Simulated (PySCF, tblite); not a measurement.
**C8H13Ga: geometry, infrared bands and NMR shifts**

Aim: predict the infrared bands and NMR shifts of C8H13Ga (`C#[C][GaH][C](C)(C)CC=C`).

Computed with tblite 0.8.0 and PySCF 2.14.0, with density-fitted response routines of our own, on a single molecule in the gas phase. Atoms are numbered from 0 throughout.

### 1 The molecule as given

22 atoms, charge 0, multiplicity 1; geometry from: force field or distance geometry start.

Bonds of the start (Å): C0–C1 1.23, C1–Ga2 2.18, Ga2–C3 2.17, C3–C4 1.49, C3–C5 1.51, C3–C6 1.48, C6–C7 1.48, C7–C8 1.34, C0–H9 1.04, Ga2–H10 1.68, C4–H11 1.11, C4–H12 1.11, C4–H13 1.13, C5–H14 1.11, C5–H15 1.12, C5–H16 1.10, C6–H17 1.11, C6–H18 1.14, C7–H19 1.07, C8–H20 1.10, C8–H21 1.10.

### 2 Geometry optimisation with GFN2-xTB

Job settings and geometry (Å):

```
{"job": {"kind": "relax", "xc": "GFN2-xTB", "basis": "xTB"}, "charge": 0, "multiplicity": 1}
C      4.025200     1.196600     0.304900
C      2.879300     0.974000     0.681100
Ga     0.854700     0.539700     1.351900
C     -0.188300    -0.686000    -0.104900
C      0.705700    -0.302700    -1.229300
C     -0.028800    -2.120900     0.340100
C     -1.613400    -0.290200    -0.237200
C     -1.821100     1.106200    -0.674100
C     -2.499700     1.981900     0.083300
H      4.996000     1.396400    -0.025800
H      0.968700    -0.591000     2.594900
H      1.729500    -0.662400    -0.976500
H      0.452300    -0.778900    -2.196700
H      0.828400     0.812100    -1.347700
H      0.747100    -2.120500     1.140400
H     -0.966900    -2.470800     0.852800
H      0.265500    -2.807000    -0.472900
H     -2.221700    -0.976100    -0.865600
H     -2.096900    -0.365900     0.790700
H     -1.454800     1.480100    -1.609200
H     -2.654500     3.019200    -0.261300
H     -2.916600     1.685500     1.058600
```

On the command line:

```bash
$ OMP_NUM_THREADS=1 python probes_run.py task.json out
```

One launch serves the whole session: the jobs run in the order shown.

Log:

```text
step      E/eV     max force
  0    -674.00837    2.375
  1    -674.16085    3.912
  2    -674.26558    2.090
  3    -674.36004    1.035
  4    -674.46267    0.805
  5    -674.55560    0.881
  6    -674.60625    0.669
  7    -674.64566    0.616
  8    -674.68820    0.466
  9    -674.71606    0.377
 10    -674.73729    0.422
 11    -674.75537    0.428
 12    -674.77621    0.341
 13    -674.79892    0.338
 14    -674.81808    0.282
 15    -674.83044    0.252
 16    -674.83960    0.244
 17    -674.84699    0.195
 18    -674.85209    0.143
 19    -674.85576    0.164
 20    -674.85923    0.186
 21    -674.86366    0.189
 22    -674.86956    0.202
 23    -674.87624    0.178
 24    -674.88257    0.166
 25    -674.88845    0.187
 26    -674.89506    0.184
 27    -674.90423    0.254
 28    -674.91663    0.259
 29    -674.93068    0.288
 30    -674.94670    0.309
 31    -674.96798    0.352
 32    -674.99176    0.378
 33    -675.01255    0.333
 34    -675.02645    0.271
 35    -675.01517    0.644
 36    -675.04482    0.263
 37    -675.05417    0.232
 38    -675.09593    0.248
 39    -675.10477    0.249
 40    -675.11413    0.168
 41    -675.11940    0.159
 42    -675.12515    0.176
 43    -675.12947    0.125
 44    -675.13351    0.131
 45    -675.13609    0.114
 46    -675.13961    0.095
 47    -675.14150    0.082
 48    -675.14284    0.076
 49    -675.14411    0.077
 50    -675.14582    0.079
 51    -675.14777    0.101
 52    -675.14969    0.093
 53    -675.15150    0.120
 54    -675.15344    0.140
 55    -675.15571    0.136
 56    -675.15851    0.142
 57    -675.16226    0.141
 58    -675.16597    0.129
 59    -675.16995    0.149
 60    -675.17432    0.131
 61    -675.17862    0.132
 62    -675.18230    0.139
 63    -675.18575    0.119
 64    -675.18916    0.119
 65    -675.19257    0.127
 66    -675.19590    0.139
 67    -675.19872    0.123
 68    -675.20086    0.111
 69    -675.20309    0.103
 70    -675.20587    0.100
 71    -675.20912    0.116
 72    -675.21207    0.127
 73    -675.21420    0.102
 74    -675.21558    0.072
 75    -675.21665    0.064
 76    -675.21761    0.066
 77    -675.21846    0.072
 78    -675.21917    0.058
 79    -675.21980    0.054
 80    -675.22042    0.063
 81    -675.22119    0.072
 82    -675.22192    0.074
 83    -675.22261    0.056
 84    -675.22322    0.060
 85    -675.22389    0.056
 86    -675.22473    0.090
 87    -675.22566    0.098
 88    -675.22640    0.063
 89    -675.22687    0.045
 90    -675.22721    0.040
 91    -675.22758    0.071
 92    -675.22808    0.086
 93    -675.22866    0.061
 94    -675.22921    0.048
 95    -675.22969    0.061
 96    -675.23010    0.079
 97    -675.23051    0.105
 98    -675.23086    0.044
 99    -675.23112    0.034
100    -675.23129    0.039
101    -675.23146    0.052
102    -675.23170    0.058
103    -675.23197    0.042
104    -675.23219    0.112
105    -675.23241    0.036
106    -675.23265    0.047
107    -675.23308    0.050
108    -675.23351    0.054
109    -675.23408    0.053
110    -675.23457    0.051
111    -675.23494    0.047
112    -675.23516    0.024
113    -675.23531    0.025
114    -675.23543    0.026
115    -675.23558    0.027
116    -675.23573    0.027
117    -675.23589    0.029
118    -675.23606    0.039
119    -675.23629    0.047
120    -675.23664    0.059
121    -675.23707    0.049
122    -675.23747    0.041
123    -675.23779    0.041
124    -675.23811    0.044
125    -675.23856    0.061
126    -675.23918    0.054
127    -675.23981    0.065
128    -675.24030    0.046
129    -675.24077    0.059
130    -675.24128    0.054
131    -675.24193    0.066
132    -675.24256    0.098
133    -675.24314    0.064
134    -675.24379    0.070
135    -675.24457    0.060
136    -675.24529    0.065
137    -675.24577    0.052
138    -675.24605    0.159
139    -675.24640    0.048
140    -675.24677    0.051
141    -675.24725    0.093
142    -675.24753    0.077
143    -675.24787    0.041
144    -675.24817    0.041
145    -675.24854    0.038
146    -675.24887    0.042
147    -675.24914    0.036
148    -675.24935    0.029
149    -675.24954    0.046
150    -675.24971    0.050
151    -675.24986    0.058
152    -675.24997    0.031
153    -675.25007    0.020
154    -675.25017    0.022
155    -675.25027    0.055
156    -675.25039    0.033
157    -675.25058    0.030
158    -675.25087    0.040
159    -675.25118    0.047
160    -675.25152    0.061
161    -675.25192    0.067
162    -675.25229    0.050
163    -675.25263    0.137
164    -675.25299    0.051
165    -675.25338    0.031
166    -675.25359    0.028
167    -675.25385    0.033
168    -675.25415    0.033
169    -675.25440    0.042
170    -675.25460    0.028
171    -675.25472    0.021
172    -675.25481    0.017
173    -675.25489    0.015
174    -675.25498    0.020
175    -675.25506    0.019
176    -675.25515    0.022
177    -675.25527    0.024
178    -675.25542    0.023
179    -675.25560    0.026
180    -675.25579    0.028
181    -675.25600    0.031
182    -675.25620    0.042
183    -675.25638    0.031
184    -675.25651    0.033
185    -675.25660    0.023
186    -675.25668    0.027
187    -675.25675    0.016
188    -675.25679    0.014
189    -675.25681    0.011
190    -675.25683    0.010
```

Hardware: 1 thread of Arm Neoverse N1, shared host.

Along the way: (not every step is listed)

| step | energy from step 0 (eV) | largest force (eV/Å) |
| --- | --- | --- |
| 0 | 0.0000 | 2.3749 |
| 1 | -0.1525 | 3.9118 |
| 2 | -0.2572 | 2.0898 |
| 3 | -0.3517 | 1.0347 |
| 4 | -0.4543 | 0.8048 |
| 5 | -0.5472 | 0.8811 |
| 6 | -0.5979 | 0.6686 |
| 7 | -0.6373 | 0.6162 |
| 8 | -0.6798 | 0.4658 |
| 25 | -0.8801 | 0.1869 |
| 42 | -1.1168 | 0.1762 |
| 59 | -1.1616 | 0.1495 |
| 76 | -1.2092 | 0.0660 |
| 93 | -1.2203 | 0.0612 |
| 110 | -1.2262 | 0.0515 |
| 127 | -1.2314 | 0.0654 |
| 144 | -1.2398 | 0.0411 |
| 161 | -1.2436 | 0.0675 |
| 178 | -1.2470 | 0.0227 |
| 185 | -1.2482 | 0.0231 |
| 186 | -1.2483 | 0.0267 |
| 187 | -1.2484 | 0.0161 |
| 188 | -1.2484 | 0.0142 |
| 189 | -1.2484 | 0.0106 |
| 190 | -1.2485 | 0.0099 |

Close pairs (by a distance rule), those that changed most:

| bond | before (Å) | after (Å) | change (Å) |
| --- | --- | --- | --- |
| C1–Ga2 | 2.177 | 1.970 | -0.207 |
| Ga2–H10 | 1.684 | 1.590 | -0.094 |
| Ga2–C3 | 2.171 | 2.078 | -0.093 |
| C3–C6 | 1.485 | 1.549 | +0.064 |
| C6–H18 | 1.138 | 1.096 | -0.043 |
| C3–C4 | 1.487 | 1.528 | +0.041 |
| C4–H13 | 1.128 | 1.093 | -0.034 |
| C5–H15 | 1.125 | 1.093 | -0.032 |

The end geometry stands in the next job.

### 3 Infrared spectrum with GFN2-xTB

Job settings and geometry (Å):

```
{"job": {"kind": "ir", "xc": "GFN2-xTB", "basis": "xTB"}, "charge": 0, "multiplicity": 1}
C      3.197778     2.236197     0.639250
C      2.257153     1.504225     0.840723
Ga     0.763940     0.281728     1.234495
C     -0.133914    -0.935229    -0.190017
C      0.655732    -0.852529    -1.495015
C     -0.290938    -2.391488     0.251189
C     -1.538415    -0.307896    -0.373829
C     -1.388568     1.163667    -0.563720
C     -1.361699     2.016572     0.455425
H      4.014960     2.881394     0.463943
H      0.417997     0.160218     2.781642
H      1.609462    -1.373142    -1.389468
H      0.108875    -1.302022    -2.326598
H      0.870653     0.190358    -1.743341
H      0.683956    -2.876247     0.320731
H     -0.767376    -2.441329     1.233783
H     -0.903758    -2.953748    -0.456846
H     -2.049501    -0.766890    -1.225494
H     -2.120503    -0.501532     0.534025
H     -1.219501     1.516036    -1.573116
H     -1.205497     3.075070     0.317374
H     -1.611247     1.695974     1.462446
```

Log:

```text
mode    cm-1     km/mol
  1      33.4      0.05
  2      40.5      0.60
  3      65.2      1.47
  4     104.2      5.27
  5     131.3      1.50
  6     136.0      0.35
  7     160.0      9.76
  8     204.0     10.64
  9     226.3      1.39
 10     237.7      2.61
 11     245.1     17.20
 12     276.8      4.13
 13     349.6     51.40
 14     363.7     51.19
 15     402.3     27.58
 16     423.4     38.15
 17     443.6     22.43
 18     509.7      2.04
 19     553.5    263.30
 20     659.4      1.59
 21     678.6     42.01
 22     679.1     33.13
 23     846.8      1.66
 24     871.3     26.10
 25     912.6      1.04
 26     942.9      2.88
 27     961.7      0.38
 28     985.3      2.87
 29    1002.4     25.57
 30    1009.0      2.69
 31    1055.2      7.02
 32    1143.9     15.37
 33    1173.1      5.62
 34    1188.1      6.94
 35    1226.6     20.27
 36    1260.0      0.49
 37    1292.1      8.96
 38    1388.6      2.10
 39    1398.8      3.92
 40    1412.9      0.84
 41    1469.8      3.88
 42    1483.1      4.20
 43    1489.2     13.69
 44    1494.2      3.64
 45    1497.2      5.51
 46    1518.1    591.13
 47    1665.5     17.94
 48    2134.0     25.47
 49    2922.7     28.80
 50    2937.9     46.23
 51    2956.0     21.86
 52    2960.0     38.00
 53    2968.4     38.54
 54    2971.5    123.32
 55    2983.0     10.25
 56    2991.3     48.27
 57    2996.8     37.99
 58    3052.9     28.99
 59    3095.0     26.60
 60    3309.8      6.84
```

Hardware: 1 thread of Arm Neoverse N1, shared host.

Which atoms move in the most intense modes:

| cm⁻¹ | km/mol | atoms |
| --- | --- | --- |
| 350 | 51.4 | H10 44 %, C5 11 % |
| 364 | 51.2 | H10 37 %, C5 11 % |
| 554 | 263.3 | H10 88 % |
| 679 | 42.0 | H9 81 %, C0 17 % |
| 1518 | 591.1 | H10 94 % |
| 2938 | 46.2 | H17 88 % |
| 2972 | 123.3 | H16 66 %, H12 19 % |
| 2991 | 48.3 | H14 78 %, H11 11 % |

### 4 Nuclear shieldings: PBE0/pcSseg-1

Same as in step 3 but for these lines:

```diff
@@ -1,2 +1,2 @@
-{"job": {"kind": "ir", "xc": "GFN2-xTB", "basis": "xTB"}, "charge": 0, "multiplicity": 1}
+{"job": {"kind": "nmr", "xc": "PBE0", "basis": "pcSseg-1"}, "charge": 0, "multiplicity": 1}
 C      3.197778     2.236197     0.639250
```

Level: GIAO PBE0/pcSseg-1 NMR shielding, non-relativistic, gas phase.

Log:

```text
coarse grid: 80992 points
cycle   1  E = -2236.4052687901  dE =  2.653e-01  |g| = 1.088e+00  |ddm| = 4.327e+00
cycle   2  E = -2236.3328757933  dE =  7.239e-02  |g| = 1.283e+00  |ddm| = 1.674e+00
cycle   3  E = -2236.5449518024  dE = -2.121e-01  |g| = 1.090e-01  |ddm| = 1.014e+00
cycle   4  E = -2236.5460942674  dE = -1.142e-03  |g| = 6.648e-02  |ddm| = 1.410e-01
cycle   5  E = -2236.5471552072  dE = -1.061e-03  |g| = 1.747e-02  |ddm| = 6.536e-02
cycle   6  E = -2236.5472228501  dE = -6.764e-05  |g| = 5.958e-03  |ddm| = 1.657e-02
cycle   7  E = -2236.5472303844  dE = -7.534e-06  |g| = 2.372e-03  |ddm| = 5.786e-03
final grid: 172792 points
cycle   8  E = -2236.5473243168  dE =  4.096e-06  |g| = 4.708e-03  |ddm| = 6.627e-03
cycle   9  E = -2236.5473034590  dE =  2.086e-05  |g| = 1.013e-02  |ddm| = 1.063e-02
cycle  10  E = -2236.5473299325  dE = -2.647e-05  |g| = 7.622e-04  |ddm| = 7.183e-03
cycle  11  E = -2236.5473300768  dE = -1.443e-07  |g| = 1.057e-04  |ddm| = 7.035e-04
cycle  12  E = -2236.5473300796  dE = -2.835e-09  |g| = 1.358e-05  |ddm| = 1.004e-04
cycle  13  E = -2236.5473300797  dE = -2.092e-11  |g| = 5.703e-06  |ddm| = 1.498e-05
converged SCF energy = -2236.5473300797

GIAO shielding tensors (ppm)
atom      isotropic    diamagn.    paramagn.     s11        s22        s33       span
  0 C       80.937     261.858    -180.921     -1.107      2.949    240.968    242.075
  1 C       86.335     263.992    -177.657    -17.172    -12.009    288.184    305.356
  2 Ga    1356.322    2638.629   -1282.307   1205.249   1398.681   1465.036    259.787
  3 C      139.425     249.976    -110.551    108.136    154.365    155.775     47.639
  4 C      158.301     248.337     -90.036    138.060    155.623    181.220     43.161
  5 C      155.320     245.586     -90.267    137.142    143.893    184.923     47.781
  6 C      135.819     250.235    -114.416    117.111    136.070    154.276     37.166
  7 C       19.791     257.859    -238.069   -114.065      8.969    164.467    278.532
  8 C       70.937     256.182    -185.246    -36.839     89.841    159.808    196.647
  9 H       29.623      33.677      -4.054     24.428     24.766     39.674     15.246
 10 H       25.730      28.354      -2.623     20.620     20.936     35.636     15.016
 11 H       30.242      31.650      -1.407     26.593     28.061     36.073      9.480
 12 H       30.851      31.832      -0.981     27.388     28.064     37.099      9.711
 13 H       29.418      32.367      -2.949     25.475     28.672     34.108      8.633
 14 H       30.515      30.267       0.248     26.579     27.964     37.001     10.422
 15 H       29.909      30.450      -0.541     25.294     28.573     35.861     10.567
 16 H       30.586      30.137       0.448     27.077     27.924     36.756      9.680
 17 H       29.957      32.373      -2.416     27.127     28.130     34.616      7.488
 18 H       28.926      33.075      -4.149     25.731     28.003     33.044      7.312
 19 H       24.248      32.397      -8.149     19.919     25.093     27.732      7.813
 20 H       26.495      29.827      -3.332     23.476     25.839     30.170      6.693
 21 H       25.959      31.079      -5.119     21.335     25.324     31.219      9.884
```

Run time: 2 min. Hardware: 1 thread of Arm Neoverse N1, shared host; peak memory 1.1 GiB.

The references, computed at this level on geometries of the same kind, shield at (ppm): ¹H TMS 31.72, ¹³C TMS 186.9. Their shielding less the atom's gives the shift. The references are single molecules in the gas phase. Atoms listed in one row are averaged.

| atoms | environment | σ (ppm) | δ (ppm) |
| --- | --- | --- | --- |
| C7 | alkene CH | 19.8 | 167.1 |
| C8 | terminal =CH2 carbon | 70.9 | 116.0 |
| C0 | terminal alkyne carbon | 80.9 | 106.0 |
| C1 | alkyne carbon | 86.3 | 100.6 |
| C6 | allylic sp3 CH2 | 135.8 | 51.1 |
| C3 | fully substituted sp3 carbon bonded to Ga | 139.4 | 47.5 |
| C4, C5 | methyl carbon | 156.8 | 30.1 |
| H19 | hydrogen on an alkene CH | 24.25 | 7.47 |
| H10 | hydrogen on a Ga bonded to 2 C | 25.73 | 5.99 |
| H21 | hydrogen on a terminal =CH2 carbon | 25.96 | 5.76 |
| H20 | hydrogen on a terminal =CH2 carbon | 26.50 | 5.22 |
| H17, H18 | hydrogen on an allylic sp3 CH2 | 29.44 | 2.28 |
| H9 | hydrogen on a terminal alkyne carbon | 29.62 | 2.09 |
| H11, H12, H13, H14, H15, H16 | hydrogen on a methyl carbon | 30.25 | 1.46 |
| Ga2 | Ga bonded to 2 C, H | 1356 | – |

Charges from the same density, by scheme (e):

| atoms | Mulliken | IAO | Hirshfeld | ESP fit |
| --- | --- | --- | --- | --- |
| C0 | -0.28 | -0.22 | -0.12 | -0.32 |
| C1 | -0.21 | -0.30 | -0.21 | -0.32 |
| Ga2 | 0.78 | 0.58 | 0.42 | 0.67 |
| C3 | -0.87 | -0.18 | -0.07 | 0.25 |
| C4, C5 | -0.14 | -0.41 | -0.13 | -0.46 |
| C6 | -0.05 | -0.26 | -0.08 | -0.23 |
| C7 | -0.22 | -0.09 | -0.01 | -0.05 |
| C8 | -0.19 | -0.33 | -0.09 | -0.47 |

Mayer bond orders: C0–C1 2.64, C1–Ga2 0.74, Ga2–C3 0.72, C3–C4 1.00, C3–C5 1.04, C3–C6 0.96, C6–C7 1.03, C7–C8 1.88.

### 5 Summary of results

| quantity | value |
| --- | --- |
| strongest single infrared mode (GFN2-xTB) | 1518 cm⁻¹, 591 km/mol |
| zero-point energy (GFN2-xTB) | 108.5 kcal/mol |
| ¹³C shifts against TMS (PBE0/pcSseg-1, means over atoms taken as alike) | 167.1, 116.0, 106.0, 100.6, 51.1, 47.5, 30.1 ppm |
| ¹H shifts against TMS (PBE0/pcSseg-1, means over atoms taken as alike) | 7.47, 5.99, 5.76, 5.22, 2.28, 2.09, 1.46 ppm |
| shieldings of Ga (PBE0/pcSseg-1) | Ga2 1356.3 ppm |

**Reading.** Relaxing lowered the energy by 1.248 eV in 190 steps; the close pair that moved most is C1–Ga2, from 2.177 to 1.970 Å. All 60 modes are real, so the xTB geometry is a minimum. The strongest single mode, at 1518 cm⁻¹, moves mainly H10. Unscaled tight-binding wavenumbers are off by several per cent, some by more. Its intensities can rank the bands wrongly. The most deshielded hydrogen is H19 (hydrogen on an alkene CH), at 7.47 ppm: olefinic region. At PBE0/pcSseg-1: The widest tensor belongs to C1: span 305 ppm, with a paramagnetic part of -178 ppm. Spin-orbit coupling is left out, which matters for shieldings and couplings at and beside the heavy atoms.
